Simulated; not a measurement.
# AcAgS2 (NaFeO2 type): other levels of theory at one geometry, part 2 of 2

Aim: keep the cell of AcAgS2 (NaFeO2 type) fixed and change the level of theory, to see how the gap and the pressure move. The start comes from a prototype table, not from a measured structure.

DFT at several levels, plane waves, PAW. Earlier steps stand in the parts before.

### Step 3. r²SCAN

Input file input.yaml:

```yaml
crystal:
  lattice:
    - [2.205145959, 1.273141613, 5.9012890959]
    - [-2.205145959, 1.273141613, 5.9012890959]
    - [0.0, -2.546283226, 5.9012890959]
  atoms:
    - { symbol: Ag, position: [0.5, 0.5, 0.5] }
    - { symbol: Ac, position: [0.0, 0.0, 0.0] }
    - { symbol: S, position: [0.2457065537, 0.2457065537, 0.2457065537] }
    - { symbol: S, position: [0.7542934463, 0.7542934463, 0.7542934463] }
basis:
  ecutwfc: 600
  ecutrho_ratio: 5
kpoints:
  mp_grid: { grid: [6, 6, 6] }
hamiltonian:
  xc: r2scan
scf:
  occupations: { method: gaussian, width: 0.05 }
output:
  forces: true
  stress: true
  eigenvalues: true
  populations: true
  hubbard: { sites: [{ species: Ac, l: f }] }
  write_density: true
  write_potential: true
  elf: true
  volumetric_format: npy
```

Command:

```sh
$ dft run input.yaml --threads 2 --pin off --max-ram 3072MiB --backend cpu --events-out ev --progress --plain --runs-dir out
```

Output:

```text
Warning: RAYON_NUM_THREADS=2 ignored (pool sized by the plan → 2); use --threads N
basis.fft_grid_basis auto: the FFT boxes are laid along the combinations [[1, -1, 0], [0, 1, 0], [0, -1, 1]] of the cell's own vectors, 4.410, 6.427 and 4.410 Å long. The dense box has 40×60×40 points. Along the cell's own vectors, as sized, it would have 60×60×60, 2.25 times as many. Of the 12 symmetry operations that the crystal satisfies within crystal.symmetry.tolerance (time reversal apart; of a slab, those that keep its plane) the dense box along the cell's own vectors carries 12, and the one as laid loses 8 of those. basis.fft_grid_basis: typed keeps the cell's own vectors: state it where this run's energies or levels are differenced outside the engine with another run's, or held beside a run that keeps those vectors. Those combinations have planes normal to reciprocal vector 3, as the cell's own vectors have. Each planar average written beside output.write_density, output.write_potential has a row for each plane of the box: 40. The volumetric files lie along those combinations, not along the cell's own vectors: a cube or XSF file states them, and fields.json those of NumPy files.
Ac: projections on atomic orbitals take those of the free atom [Xe 4f14] 5d10 5f0 6s2 6p6 6d1 7s2, of charge +0.00 (hamiltonian.pseudopotentials.projection_atoms); the dataset's partial waves leave at most 8.6e-6 of an orbital's norm unspanned inside its sphere
Engine: dft, aarch64-unknown-linux-gnu
Pseudopotentials: kind: paw
Pseudopotential: Ag, paw, valence charge 19, recommended cutoff 500 eV (meta_gga), Ag.paw
Pseudopotential: Ac, paw, valence charge 21, recommended cutoff 590 eV (normal), Ac.paw
Pseudopotential: S, paw, valence charge 6, recommended cutoff 500 eV (meta_gga), S.paw
Functional definition: r2SCAN
  parameter k0 = 0.174
  parameter k1 = 0.065
  parameter a1 = 4.9479
  exchange = r2scan_x(k0 = k0, k1 = k1, a1 = a1)
  correlation = r2scan_c
Crystal: 4 atoms, lattice volume = 99.406 Å³
Basis set: ecut = 600 eV, 3329 PW (Γ), FFT grids on a1−a2, a2, −a2+a3, exchange–correlation on 160×240×160 points (64 copies of the dense FFT grid, shifted against one another)
Bands: 32, of which v1, the nominal top of the filled ones, is band 26 counted from 1 (25 counted from 0)
Symmetry: 12 space group operations
Space group: R-3m (ITA 166), of the structure as read, at distance tolerance 4.6e-5 Å
k-points: 32 of 216
Non-local potential: Ag, projectors of the file, l = 0: 3, l = 1: 2, l = 2: 2, l = 3: 1
Non-local potential: Ac, projectors of the file, l = 0: 3, l = 1: 3, l = 2: 3, l = 3: 3
Non-local potential: S, projectors of the file, l = 0: 2, l = 1: 2, l = 2: 2
PAW form: soft (Blöchl's): semilocal exchange-correlation on the pseudo side does not see the compensation charge
PAW frozen core: Ag, regenerated for the run's functional (the file was generated under x = pbe(κ = 0.804, μ = 0.2195149727645171), c = pbe(β = 0.06672455060314922))
PAW frozen core: Ac, regenerated for the run's functional (the file was generated under x = pbe(κ = 0.804, μ = 0.2195149727645171), c = pbe(β = 0.06672455060314922))
PAW frozen core: S, regenerated for the run's functional (the file was generated under x = pbe(κ = 0.804, μ = 0.2195149727645171), c = pbe(β = 0.06672455060314922))
PAW one-centre angular grid: Ag, 590 points (default); XC on 160 Gauss nodes
PAW one-centre angular grid: Ac, 590 points (default); XC on 224 Gauss nodes
PAW one-centre angular grid: S, 302 points (default); XC on 160 Gauss nodes
Initial density: superposition of atomic densities (chi_scale 0.1, normalization cell, long waves kept (reshape's long-wave potential 0.02 eV rms))
Initial wavefunctions: pseudopotential atomic-orbital guess
Functional: x = r2scan, c = r2scan; τ floored in thin density (d = 2e-4 eV/Å³)
SCF iter   1: F=—  HF=-25466.950177 eV  |F-HF|=—  |Δ(HF+E_count)|=         —  Δρ=6.48e-2  dr2=1.20e1  dr2_τ=1.76e-1  ethr=3.10e-3  ⟨swp⟩=13.5  Hψ=6383  notcnv=0
preconditioner: auto → Resta (q_TF=auto, 2.449 Å⁻¹)  ε∞=6.3  [insulator: Δε(μ)=1.197 eV  Ē_g=9.130 eV  σ=0.050 eV  W_gap=1.00  n_scr=28 (ndim 8)  ℏωp=21.1 eV  f_vac=0.000  D(μ)=0.00/eV (n_scr^D=0)  ε∞_Penn≈6.3]
SCF iter   2: F=—  HF=-25464.756017 eV  |F-HF|=—  |Δ(HF+E_count)|=    2.19e0  Δρ=2.59e-2  dr2=1.45e0  dr2_τ=6.58e-2  ethr=3.10e-3  ⟨swp⟩=4.4  Hψ=2354  notcnv=0  defer=56
SCF iter   3: F=—  HF=-25464.474010 eV  |F-HF|=—  |Δ(HF+E_count)|=   2.82e-1  Δρ=1.08e-2  dr2=3.16e-1  dr2_τ=1.16e-2  ethr=2.79e-3  ⟨swp⟩=3.9  Hψ=2047  notcnv=0  defer=56
SCF iter   4: F=—  HF=-25464.432064 eV  |F-HF|=—  |Δ(HF+E_count)|=   4.19e-2  Δρ=3.63e-3  dr2=1.83e-2  dr2_τ=4.90e-4  ethr=6.08e-4  ⟨swp⟩=4.1  Hψ=1628  notcnv=0  defer=56
SCF iter   5: F=—  HF=-25464.432292 eV  |F-HF|=—  |Δ(HF+E_count)|=   2.27e-4  Δρ=7.89e-4  dr2=8.55e-4  dr2_τ=7.97e-5  ethr=3.53e-5  ⟨swp⟩=3.1  Hψ=1998  notcnv=0  defer=57
SCF iter   6: F=—  HF=-25464.432434 eV  |F-HF|=—  |Δ(HF+E_count)|=   1.42e-4  Δρ=2.09e-4  dr2=5.70e-5  dr2_τ=1.55e-6  ethr=1.65e-6  ⟨swp⟩=2.6  Hψ=1598  notcnv=0  defer=57
SCF iter   7: F=—  HF=-25464.432443 eV  |F-HF|=—  |Δ(HF+E_count)|=   9.44e-6  Δρ=3.37e-5  dr2=9.37e-7  dr2_τ=7.66e-8  ethr=1.10e-7  ⟨swp⟩=2.0  Hψ=1361  notcnv=0  defer=57
SCF iter   8: F=-25464.432444 eV  HF=-25464.432444 eV  |F-HF|=1.59e-8  |Δ(HF+E_count)|=   7.14e-7  Δρ=6.56e-6  dr2=5.19e-8  dr2_τ=2.48e-9  ethr=1.92e-10  ⟨swp⟩=21.2  Hψ=9868  notcnv=0
SCF 1 converged in 8 iterations: F = -25464.432444 eV  dr2 = 5.19e-8
SCF converged after 8 iterations
Free energy (F): -25464.432444 eV
Harris-Foulkes:  -25464.432444 eV  (|F-HF|=1.59e-8)
Internal energy: -25464.432444 eV  (E = F + TS)
E sigma→0 (E₀):  -25464.432444 eV
Fermi energy:    10.967143 eV
--- Per-component energies (eV) ---
  E_band       = -1004.573152
  E_kinetic    = 1138.734209
  E_local      = -6635.442253  (includes V_loc(G=0)·N_el)
  E_nonlocal   = 769.290271
  E_hartree    = 2632.075141
  E_xc         = -966.005411
  E_vxc        = -701.125966  (∫ρ·V_xc dr)
  E_paw        = -16817.330889  (= ΣΔE_a)
  E_vpaw       = -883.466859  (= ΣTr[D̂ρ^β])
  E_aug_tail   = 0.000648  (compensation charges beyond the density's cutoff)
  E_vtau       = 43.291178  (kinetic-family band-sum trace: ∫τ·v_τ [+ j·A + Jᵃ·Aᵃ] dr)
  E_ewald      = -5585.350311
  E_core_change = -0.403849  (= ΣΔE_core)
  E_smearing   = -0.000000  (= −TS)
  E_closure    = 0.000000  (closes the sum)
  Σ components = -25464.432444   (vs F -25464.432444, Δ=0.00e0)
--- Forces (eV/Å), atoms counted from 1 ---
  atom   1  Ag     0.00000000     0.00000000     0.00000000
  atom   2  Ac    -0.00000000     0.00000000     0.00000000
  atom   3  S      0.00000000     0.00000000    -0.04304083
  atom   4  S     -0.00000000    -0.00000000     0.04304083
  max |Σ_I F_I| component: 9.86e-32 eV/Å
--- Stress (GPa, compression-positive) ---
       -0.246066       0.000000       0.000000
        0.000000      -0.246066      -0.000000
        0.000000      -0.000000      -0.118914
  P = ⅓ Tr σ = -0.2037 GPa (-2.037 kbar)
--- Band table (eV; the first three rows and the last of 32) ---
  k-point 0: bands = ["-82.8093", "-64.7309", "-64.7208", "-64.7208", "-64.6994", "-64.6994", "-45.5156", "-45.4483", "-45.4483", "-25.0117", "-4.9999", "-4.2461", "-4.2461", "-2.5234", "-0.9073", "5.7011", "5.9996", "5.9996", "6.9981", "6.9981", "7.5607", "8.6091", "8.6091", "8.7125", "8.7125", "9.3093", "12.1958", "13.8109", "13.8109", "13.9591", "15.3783", "16.0285"]
  k-point 1: bands = ["-82.8093", "-64.7309", "-64.7208", "-64.7208", "-64.6994", "-64.6994", "-45.5156", "-45.4484", "-45.4483", "-25.0060", "-4.9113", "-4.6069", "-4.2834", "-2.1080", "-1.1344", "5.9484", "6.1149", "6.3479", "6.8687", "6.9646", "7.4022", "7.8825", "8.2277", "8.5436", "9.0938", "9.5508", "12.8910", "13.3157", "14.0402", "14.4705", "15.4104", "15.7477"]
  k-point 2: bands = ["-82.8093", "-64.7309", "-64.7208", "-64.7208", "-64.6994", "-64.6994", "-45.5156", "-45.4485", "-45.4483", "-24.9944", "-5.1238", "-4.6671", "-4.3561", "-1.9169", "-1.1476", "6.3393", "6.3599", "6.3813", "6.8444", "6.9668", "7.2487", "7.7284", "7.7734", "8.1500", "9.2212", "9.5301", "12.9697", "13.4908", "14.7481", "14.9136", "16.1872", "16.3414"]
  k-point 31: bands = ["-82.8093", "-64.7309", "-64.7208", "-64.7208", "-64.6994", "-64.6994", "-45.5156", "-45.4483", "-45.4483", "-25.0116", "-5.1153", "-4.2483", "-4.2483", "-2.0509", "-1.2890", "6.2769", "6.2769", "6.5043", "7.0406", "7.0406", "7.5060", "7.5060", "7.6946", "7.7139", "9.6610", "9.6610", "12.9836", "13.5082", "13.5082", "13.9463", "15.4599", "15.7913"]
--- Löwdin populations: 4 sites ---
  site symbol       q [e]
     0     Ag     18.3466
     1     Ac     20.7872
     2      S      6.3773
     3      S      6.3773
  spilling = 0.002146 (of n_electrons = 52.000000)
--- Occupation matrices: 1 shell (Löwdin-built; ε = 2.00e-2, provisional) ---
  Ac1 f_5F: site group D3d (-3m)
  Ac1 f_5F -      Tr n = 0.2896  λ = 0.013 0.033 0.033 0.036 0.055 0.055 0.064  [z3 0.61 (A2u 1.00) A2u(1.00) | 6× xz2 0.17 (T2u 0.50) Eu(0.67)]
  Tr n, λ and their labels are of the run-group-symmetrised matrices; stabiliser: 24 of 24 elements of G0×{1,Θ} (closed), max defect 1.4e-16 at τ = 4.2e-3
```

Run time: 15 s. Hardware: 2 threads of Arm Neoverse V1, shared host; peak memory 1 GiB.

This gives: volume 24.851 Å³/atom, pressure -0.20 GPa, gap on the mesh 2.46 eV.

Axes a, b and c in the maps are those of this run's conventional cell (a, b, c = 4.410, 4.410, 17.704 Å).

Density in a lattice plane of the grid's cell (edges 4.41 and 17.70 Å, at 0.000 of the third edge), which holds Ag and Ac and S.

Ten even steps from '0' (0.01 e/Å³) to '9' (46.62 e/Å³):
```
000000
000000
000000
000000
000000
000000
000000
000000
000000
400000
000000
000000
000000
000000
000000
000000
000000
000000
000000
900000
```
Columns run along the first of these edges and rows up along the second, over one cell in 6 and 20 even steps from the bottom left corner. Atoms in the plane (fractional): Ag at (0.00, 0.50), Ac at (0.00, 0.00), S at (0.00, 0.25), S at (0.00, 0.75).

ELF in the same plane.

Values, 12 rows by 6 columns:
```
0.24 0.07 0.44 0.68 0.44 0.07
0.58 0.23 0.08 0.11 0.08 0.23
0.00 0.83 0.46 0.04 0.46 0.83
0.58 0.20 0.14 0.40 0.13 0.20
0.12 0.10 0.44 0.62 0.44 0.10
0.87 0.48 0.08 0.04 0.08 0.48
0.12 0.10 0.44 0.62 0.44 0.10
0.58 0.20 0.13 0.40 0.14 0.20
0.00 0.83 0.46 0.04 0.46 0.83
0.58 0.23 0.08 0.11 0.08 0.23
0.24 0.07 0.44 0.68 0.44 0.07
0.00 0.61 0.16 0.07 0.16 0.61
```
Columns run along the first of these edges and rows up along the second, over one cell in 6 and 12 even steps from the bottom left corner. Atoms in the plane (fractional): Ag at (0.00, 0.50), Ac at (0.00, 0.00), S at (0.00, 0.25), S at (0.00, 0.75).

Both are smooth fields of the valence electrons: close to the nuclei they are not physical.

Outside the cores ELF peaks at 0.88 in the shell around S, 0.9 Å from S.

### Step 4. PBEsol

input.yaml: that of step 3 with these lines changed.

```diff
@@ -16,3 +16,3 @@
 hamiltonian:
-  xc: r2scan
+  xc: pbesol
 scf:
@@ -25,5 +25 @@
   hubbard: { sites: [{ species: Ac, l: f }] }
-  write_density: true
-  write_potential: true
-  elf: true
-  volumetric_format: npy
```

Command:

```sh
$ dft run input.yaml --threads 2 --pin off --max-ram 3072MiB --backend cpu --events-out ev --progress --plain --runs-dir out
```

Output (excerpt; [...] marks lines left out):

```text
Warning: RAYON_NUM_THREADS=2 ignored (pool sized by the plan → 2); use --threads N
[...]
Ac: projections on atomic orbitals take those of the free atom [Xe 4f14] 5d10 5f0 6s2 6p6 6d1 7s2, of charge +0.00 (hamiltonian.pseudopotentials.projection_atoms); the dataset's partial waves leave at most 8.6e-6 of an orbital's norm unspanned inside its sphere
[...]
[... 1 set-up line as earlier in the session ...]
Pseudopotential: Ag, paw, valence charge 19, recommended cutoff 420 eV (normal), Ag.paw
[... 1 set-up line as earlier in the session ...]
Pseudopotential: S, paw, valence charge 6, recommended cutoff 420 eV (normal), S.paw
Functional definition: PBEsol
[...]
Crystal: 4 atoms, lattice volume = 99.406 Å³
Basis set: ecut = 600 eV, 3329 PW (Γ), FFT grids on a1−a3, a2−a3, a3, exchange–correlation on 80×80×120 points (8 copies of the dense FFT grid, shifted against one another)
[...]
  atom   2  Ac     0.00000000     0.00000000     0.00000000
  atom   3  S      0.00000000     0.00000000    -0.04459847
  atom   4  S      0.00000000    -0.00000000     0.04459847
[...]
--- Stress (GPa, compression-positive) ---
       -3.483676       0.000000       0.000000
        0.000000      -3.483676      -0.000000
        0.000000      -0.000000      -3.220548
  P = ⅓ Tr σ = -3.3960 GPa (-33.960 kbar)
--- Band table (eV; the first three rows and the last of 32) ---
[...]
--- Löwdin populations: 4 sites ---
  site symbol       q [e]
     0     Ag     18.3743
     1     Ac     20.9162
     2      S      6.2925
     3      S      6.2925
  spilling = 0.002396 (of n_electrons = 52.000000)
--- Occupation matrices: 1 shell (Löwdin-built; ε = 2.00e-2, provisional) ---
  Ac1 f_5F: site group D3d (-3m)
  Ac1 f_5F -      Tr n = 0.2982  λ = 0.014 0.035 0.035 0.038 0.056 0.056 0.065  [z3 0.62 (A2u 1.00) A2u(1.00) | 6× xz2 0.17 (T2u 0.50) Eu(0.67)]
  Tr n, λ and their labels are of the run-group-symmetrised matrices; stabiliser: 24 of 24 elements of G0×{1,Θ} (closed), max defect 1.4e-16 at τ = 4.2e-3
```

Run time: 7.8 s. Hardware: 2 threads of Arm Neoverse V1, shared host; peak memory 0.64 GiB.

In short: volume 24.851 Å³/atom, pressure -3.40 GPa, mesh gap 1.73 eV.

### Step 5. LDA

input.yaml: that of step 4 with these lines changed.

```diff
@@ -16,3 +16,3 @@
 hamiltonian:
-  xc: pbesol
+  xc: lda
 scf:
```

Command:

```sh
$ dft run input.yaml --threads 2 --pin off --max-ram 3072MiB --backend cpu --events-out ev --progress --plain --runs-dir out
```

Output (excerpt; [...] marks lines left out):

```text
Warning: RAYON_NUM_THREADS=2 ignored (pool sized by the plan → 2); use --threads N
[...]
Ac: projections on atomic orbitals take those of the free atom [Xe 4f14] 5d10 5f0 6s2 6p6 6d1 7s2, of charge +0.00 (hamiltonian.pseudopotentials.projection_atoms); the dataset's partial waves leave at most 8.6e-6 of an orbital's norm unspanned inside its sphere
[...]
[... 4 set-up lines as earlier in the session ...]
Functional definition: SPW92
[...]
Crystal: 4 atoms, lattice volume = 99.406 Å³
Basis set: ecut = 600 eV, 3329 PW (Γ), FFT grids on a1−a3, a2−a3, a3
Bands: 32, of which v1, the nominal top of the filled ones, is band 26 counted from 1 (25 counted from 0)
[...]
  atom   2  Ac     0.00000000    -0.00000000     0.00000000
  atom   3  S      0.00000000     0.00000000    -0.06058403
  atom   4  S      0.00000000    -0.00000000     0.06058403
[...]
--- Stress (GPa, compression-positive) ---
       -5.506086       0.000000       0.000000
        0.000000      -5.506086      -0.000000
        0.000000      -0.000000      -4.940997
  P = ⅓ Tr σ = -5.3177 GPa (-53.177 kbar)
--- Band table (eV; the first three rows and the last of 32) ---
[...]
--- Löwdin populations: 4 sites ---
  site symbol       q [e]
     0     Ag     18.3873
     1     Ac     20.9232
     2      S      6.2818
     3      S      6.2818
  spilling = 0.002420 (of n_electrons = 52.000000)
--- Occupation matrices: 1 shell (Löwdin-built; ε = 2.00e-2, provisional) ---
  Ac1 f_5F: site group D3d (-3m)
  Ac1 f_5F -      Tr n = 0.2989  λ = 0.014 0.036 0.036 0.038 0.056 0.056 0.065  [z3 0.62 (A2u 1.00) A2u(1.00) | 6× xz2 0.17 (T2u 0.50) Eu(0.67)]
  Tr n, λ and their labels are of the run-group-symmetrised matrices; stabiliser: 24 of 24 elements of G0×{1,Θ} (closed), max defect 1.4e-16 at τ = 4.2e-3
```

Run time: 7.4 s. Hardware: 2 threads of Arm Neoverse V1, shared host; peak memory 0.61 GiB.

This gives: volume 24.851 Å³/atom, pressure -5.32 GPa, mesh gap 1.64 eV.

### Step 6. All levels side by side

What follows sums up all 2 parts.

| level | mesh | gap on the mesh (eV) | pressure (GPa) | time |
| --- | --- | --- | --- | --- |
| PBE | 6×6×6 | 1.86 | 0.0 | 47 s* |
| LDA | 6×6×6 | 1.64 | -5.3 | 7.4 s |
| PBEsol | 6×6×6 | 1.73 | -3.4 | 7.8 s |
| PBE+SOC | 6×6×6 | 1.77 | -0.1 | 72 s* |
| r²SCAN | 6×6×6 | 2.46 | -0.2 | 15 s |

Times are on 2 threads of Arm Neoverse V1, shared host. * Includes bands or densities of states.

The pressure runs from -5.3 GPa (LDA) to 0.0 GPa (PBE); a negative pressure means that level wants a smaller cell, a positive one a larger cell. The gap is widest with r²SCAN (2.46 eV) and narrowest with LDA (1.64 eV). Spin–orbit coupling alone moves the gap by -0.09 eV. Total energies of different levels have different zeros and can't be compared.
